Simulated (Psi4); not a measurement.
# InSiH3ClO (SMILES [SiH3][O][In][Cl]): USVWN5/def2-SVP (core potential), part 2 of 2

Psi4 1.11. Earlier steps stand in the parts before.

### Step 3. The singlet cation: the energy at SVWN5/def2-SVP (core potential)

input.dat reads:

```
memory 2200 mb

molecule geom {
  1 1
  Si
  O 1 1.634307
  In 2 1.993119 1 137.26934
  Cl 3 2.350865 2 115.56496 1 -179.94052
  H 1 1.491223 2 111.56215 3 -60.19969
  H 1 1.486172 5 108.80765 2 119.72306
  H 1 1.491165 6 108.80649 5 -116.83845
  symmetry c1
  no_reorient
  no_com
}

set {
  basis                def2-SVP
  puream               true
  e_convergence        1e-09
  d_convergence        1e-08
  scf_type             pk
  dft_radial_points    99
  dft_spherical_points 590
}

e_tot, wfn = energy("scf", dft_functional={"name": "SVWN5", "x_functionals": {"LDA_X": {}}, "c_functionals": {"LDA_C_VWN": {}}}, return_wfn=True)
oeprop(wfn, "MULLIKEN_CHARGES", "MAYER_INDICES", "LOWDIN_CHARGES", title="SCF")
```

Launch:

```bash
$ psi4 input.dat output.dat -n 1
```

output.dat:

```text
Psi4 1.11 release

   => Loading Basis Set <=

    Name: DEF2-SVP
    Role: ORBITAL
    Keyword: BASIS

    !!!  WARNING: ECP capability is in beta. Please check occupations closely.  !!!

         ---------------------------------------------------------
                                   SCF
                              RKS Reference
                        1 Threads,   2098 MiB Core
         ---------------------------------------------------------

  ==> Geometry <==

    Molecular point group: c1
    Full point group: C1

    Geometry (in Angstrom), charge = 1, multiplicity = 1:

       Center              X                  Y                   Z               Mass
    ------------   -----------------  -----------------  -----------------  -----------------
         SI           0.000391352564     0.875023937965    -2.871454629891    27.976926534650
         O            0.000391352564     0.875023937965    -1.237147629891    15.994914619570
         IN           0.000391352564    -0.477412617440     0.226901109655   114.903878776000
         CL          -0.001810199641     0.391978228234     2.411099122394    34.968852682000
         H            1.203862393010     0.185780927311    -3.419494375533     1.007825032230
         H           -0.001556626358     2.284044258492    -3.344069859548     1.007825032230
         H           -1.201190310955     0.182538975578    -3.419395447851     1.007825032230

  Running in c1 symmetry.

  Rotational constants: A =      0.27909  B =      0.03272  C =      0.02959 [cm^-1]
  Rotational constants: A =   8366.78013  B =    980.97133  C =    887.00998 [MHz]
  Nuclear repulsion =  283.742764124142354

  Charge       = 1
  Multiplicity = 1
  Electrons    = 62
  Nalpha       = 31
  Nbeta        = 31

  ==> Algorithm <==

  SCF Algorithm Type is PK.
  DIIS enabled.
  MOM disabled.
  Fractional occupation disabled.
  Guess Type is SAD.
  Energy threshold   = 1.00e-09
  Density threshold  = 1.00e-08
  Integral threshold = 1.00e-12

  ==> Primary Basis <==

  Basis Set: DEF2-SVP
    Blend: DEF2-SVP
    Number of shells: 41
    Number of basis functions: 91
    Number of Cartesian functions: 96
    Spherical Harmonics?: true
    Max angular momentum: 2

  Core potential: DEF2-SVP
    Number of shells: 4
    Number of ECP primitives: 18
    Number of ECP core electrons: 28
    Max angular momentum: 3

  ==> DFT Potential <==

   => LibXC <=

    Version 7.1.2

   => Composite Functional: SVWN5 <=

    Slater exchange
    Vosko, Wilk & Nusair (VWN5)

    Deriv               =              1
    GGA                 =          FALSE
    Meta                =          FALSE

    Exchange Hybrid     =          FALSE
    MP2 Hybrid          =          FALSE

   => Exchange Functionals <=

    1.0000         XC_LDA_X

   => Correlation Functionals <=

    1.0000     XC_LDA_C_VWN

   => LibXC Density Thresholds  <==

    XC_LDA_C_VWN:  1.00E-15
    XC_LDA_X:  1.00E-15

   => Molecular Quadrature <=

    Radial Scheme          =       TREUTLER
    Pruning Scheme         =           NONE
    Nuclear Scheme         =       TREUTLER

    Blocking Scheme        =         OCTREE
    BS radius alpha        =              1
    Pruning alpha          =              1
    Radial Points          =             99
    Spherical Points       =            590
    Total Points           =         387732
    Total Blocks           =           2899
    Max Points             =            256
    Max Functions          =             89
    Weights Tolerance      =       1.00E-15

  ==> Integral Setup <==

  Using in-core PK algorithm.
   Calculation information:
      Number of atoms:                   7
      Number of AO shells:              41
      Number of primitives:             86
      Number of atomic orbitals:        96
      Number of basis functions:        91

      Integral cutoff                 1.00e-12
      Number of threads:                 1

  Performing in-core PK
  Using 17526782 doubles for integral storage.
  We computed 288690 shell quartets total.
  Whereas there are 371091 unique shell quartets.

  ==> DiskJK: Disk-Based J/K Matrices <==

    J tasked:                  Yes
    K tasked:                   No
    wK tasked:                  No
    Memory [MiB]:             1392
    Schwarz Cutoff:          1E-12

  Cached 100.0% of DFT collocation blocks in 0.177 [GiB].

  Minimum eigenvalue in the overlap matrix is 1.2551927298E-02.
  Reciprocal condition number of the overlap matrix is 2.8450150095E-03.
    Using symmetric orthogonalization.

  ==> Pre-Iterations <==

  SCF Guess: Superposition of Atomic Densities via on-the-fly atomic UHF (no occupation information).

   -------------------------
    Irrep   Nso     Nmo
   -------------------------
     A         91      91
   -------------------------
    Total      91      91
   -------------------------

  ==> Iterations <==

                        Total Energy        Delta E     RMS |[F,P]|

   @RKS iter SAD: -1012.05633190988624   -1.01206e+03   0.00000e+00
   @RKS iter   1: -1012.48090207415885   -4.24570e-01   8.65123e-03 DIIS/ADIIS
   @RKS iter   2: -1006.69194169255388    5.78896e+00   2.78030e-02 DIIS/ADIIS
   @RKS iter   3: -1012.76139428536499   -6.06945e+00   2.84862e-03 DIIS/ADIIS
   @RKS iter   4: -1012.76888031773694   -7.48603e-03   1.96542e-03 DIIS/ADIIS
   @RKS iter   5: -1012.78908231087416   -2.02020e-02   5.39515e-04 DIIS/ADIIS
   @RKS iter   6: -1012.77740065807529    1.16817e-02   1.19821e-03 DIIS/ADIIS
   @RKS iter   7: -1012.79072876049895   -1.33281e-02   3.86507e-04 DIIS/ADIIS
   @RKS iter   8: -1012.79165995284848   -9.31192e-04   1.36347e-04 DIIS/ADIIS
   @RKS iter   9: -1012.79178482734221   -1.24874e-04   2.13192e-05 DIIS
   @RKS iter  10: -1012.79178916654166   -4.33920e-06   2.98371e-06 DIIS
   @RKS iter  11: -1012.79178920099093   -3.44493e-08   1.02253e-06 DIIS
   @RKS iter  12: -1012.79178921304117   -1.20502e-08   1.75617e-07 DIIS
   @RKS iter  13: -1012.79178921325808   -2.16914e-10   5.85881e-08 DIIS
   @RKS iter  14: -1012.79178921328423   -2.61480e-11   7.36660e-09 DIIS
  Energy and wave function converged.

  ==> Post-Iterations <==

   Electrons on quadrature grid:
      Ntotal   =   62.0000008491 ; deviation = 8.491e-07

    Orbital Energies [Eh]
    ---------------------

    Doubly Occupied:

       1A   -100.487145     2A    -65.291491     3A    -18.844251
       4A     -9.347290     5A     -7.214985     6A     -7.202815
       7A     -7.202622     8A     -5.212849     9A     -4.738660
      10A     -3.659700    11A     -3.655750    12A     -3.654762
      13A     -3.184566    14A     -3.182771    15A     -3.179177
      16A     -1.088304    17A     -0.979466    18A     -0.956661
      19A     -0.956048    20A     -0.954844    21A     -0.948463
      22A     -0.910893    23A     -0.682027    24A     -0.604848
      25A     -0.554351    26A     -0.540539    27A     -0.532172
      28A     -0.481264    29A     -0.479599    30A     -0.462425
      31A     -0.443501

    Virtual:

      32A     -0.426404    33A     -0.287728    34A     -0.221243
      35A     -0.210055    36A     -0.136875    37A     -0.113121
      38A     -0.108513    39A     -0.087840    40A     -0.068463
      41A     -0.027398    42A     -0.022977    43A      0.011447
      44A      0.065570    45A      0.069122    46A      0.090355
      47A      0.091802    48A      0.124768    49A      0.145543
      50A      0.194317    51A      0.233995    52A      0.237199
      53A      0.249905    54A      0.294592    55A      0.324029
      56A      0.355427    57A      0.385224    58A      0.415661
      59A      0.526912    60A      0.528881    61A      0.543603
      62A      0.562063    63A      0.582459    64A      0.642139
      65A      0.671555    66A      0.684575    67A      0.697926
      68A      0.708836    69A      0.830343    70A      0.866518
      71A      0.947652    72A      1.035584    73A      1.138630
      74A      1.151569    75A      1.293823    76A      1.329163
      77A      1.467709    78A      1.477662    79A      1.508363
      80A      1.763180    81A      1.937528    82A      1.938339
      83A      2.335852    84A      2.351835    85A      2.431718
      86A      2.456442    87A      2.838581    88A     15.435208
      89A     15.656953    90A     16.422788    91A     60.628650

    Final Occupation by Irrep:
              A
    DOCC [    31 ]
    NA   [    31 ]
    NB   [    31 ]

  @RKS Final Energy: -1012.79178921328423

   => Energetics <=

    Nuclear Repulsion Energy =            283.7427641241423544
    One-Electron Energy =               -2028.9981590236302509
    Two-Electron Energy =                 804.1764837200469174
    DFT Exchange-Correlation Energy =     -71.7128780338434098
    Empirical Dispersion Energy =           0.0000000000000000
    VV10 Nonlocal Energy =                  0.0000000000000000
    Total Energy =                      -1012.7917892132842326

Computation Completed

Properties will be evaluated at   0.000000,   0.000000,   0.000000 [a0]

Properties computed using the SCF density matrix

 Multipole Moments:

 ------------------------------------------------------------------------------------
     Multipole            Electronic (a.u.)      Nuclear  (a.u.)        Total (a.u.)
 ------------------------------------------------------------------------------------

 L = 1.  Multiply by 2.5417464519 to convert [e a0] to [Debye]
 Dipole X            :          0.0249196           -0.0242448            0.0006748
 Dipole Y            :        -35.7319606           35.0371394           -0.6948211
 Dipole Z            :         26.4443657          -27.4518571           -1.0074914
 Magnitude           :                                                    1.2238528

 ------------------------------------------------------------------------------------

	total time  =          6 seconds =       0.10 minutes

Properties will be evaluated at   0.000000,   0.000000,   0.000000 [a0]

Properties computed using the SCF density matrix

  Mulliken Charges: (a.u.)
   Center  Symbol    Alpha    Beta     Spin     Total
       1    SI     6.82057  6.82057  0.00000  0.35886
       2     O     4.19515  4.19515  0.00000 -0.39029
       3    IN    10.04775 10.04775  0.00000  0.90450
       4    CL     8.47862  8.47862  0.00000  0.04277
       5     H     0.49560  0.49560  0.00000  0.00879
       6     H     0.46668  0.46668  0.00000  0.06663
       7     H     0.49563  0.49563  0.00000  0.00874

   Total alpha = 31.00000, Total beta = 31.00000, Total charge =  1.00000

  Lowdin Charges: (a.u.)
   Center  Symbol    Alpha    Beta     Spin     Total
       1    SI     6.78399  6.78399  0.00000  0.43203
       2     O     4.09674  4.09674  0.00000 -0.19347
       3    IN    10.19026 10.19026  0.00000  0.61948
       4    CL     8.39157  8.39157  0.00000  0.21687
       5     H     0.52212  0.52212  0.00000 -0.04423
       6     H     0.49321  0.49321  0.00000  0.01358
       7     H     0.52212  0.52212  0.00000 -0.04424

  Total alpha = 31.00000, Total beta = 31.00000, Total charge =  1.00000

  Mayer Bond Indices:

  Irrep: 1 Size: 7 x 7

                 1                   2                   3                   4                   5

    1     0.00000000000000     1.06542250123073     0.09202235865606     0.02632602048586     0.92056582711345
    2     1.06542250123073     0.00000000000000     1.08287464988788     0.12606602555780     0.01153743236025
    3     0.09202235865606     1.08287464988788     0.00000000000000     1.25214453772343     0.01866650278050
    4     0.02632602048586     0.12606602555780     1.25214453772343     0.00000000000000     0.00587694417358
    5     0.92056582711345     0.01153743236025     0.01866650278050     0.00587694417358     0.00000000000000
    6     0.84007655018677    -0.00338504470998     0.09369681046419     0.04420632454443     0.00245823011871
    7     0.92051513085900     0.01152815990897     0.01870814061274     0.00590264789263     0.01444079518995

                 6                   7

    1     0.84007655018677     0.92051513085900
    2    -0.00338504470998     0.01152815990897
    3     0.09369681046419     0.01870814061274
    4     0.04420632454443     0.00590264789263
    5     0.00245823011871     0.01444079518995
    6     0.00000000000000     0.00244605726822
    7     0.00244605726822     0.00000000000000

  Atomic Valences:

 #  #
 Irrep: 1
      1:    3.864928388531873
      2:    2.294043724235645
      3:    2.558113000124805
      4:    1.460522500377725
      5:    0.973545731736451
      6:    0.979498927872340
      7:    0.973540931731510

    Psi4 run time: 0:00:06.44
```

It took 7.2 s on 1 thread of Intel Xeon 6975P-C (Granite Rapids), shared host; peak memory 0.55 GiB.

### Step 4. Summary of results

What follows sums up all 2 parts.

Level: USVWN5/def2-SVP (core potential).

| quantity | value |
| --- | --- |
| doublet InSiH3ClO: total energy | -1013.11546 Eh |
| doublet InSiH3ClO: dipole moment | 2.03 D |
| doublet InSiH3ClO: HOMO energy (highest over α and β) | -5.95 eV |
| doublet InSiH3ClO: LUMO energy (lowest over α and β) | -5.34 eV |
| doublet InSiH3ClO: ⟨S²⟩ | 0.751 |
| doublet InSiH3ClO: largest force on an atom | 0.675 eV/Å |
| singlet cation: total energy | -1012.79179 Eh |
| singlet cation: HOMO energy | -12.07 eV |
| singlet cation: LUMO energy | -11.60 eV |
| singlet cation: HOMO–LUMO gap | 0.47 eV |
| vertical ionisation energy (to the singlet cation) | 8.807 eV |

What this shows: Removing an electron at fixed nuclei costs 8.81 eV (850 kJ/mol). The largest force (doublet InSiH3ClO) is 0.67 eV/Å: the shape isn't a stationary point for this species at this level. Only the singlet of the ionised species was computed; a triplet could lie lower. 
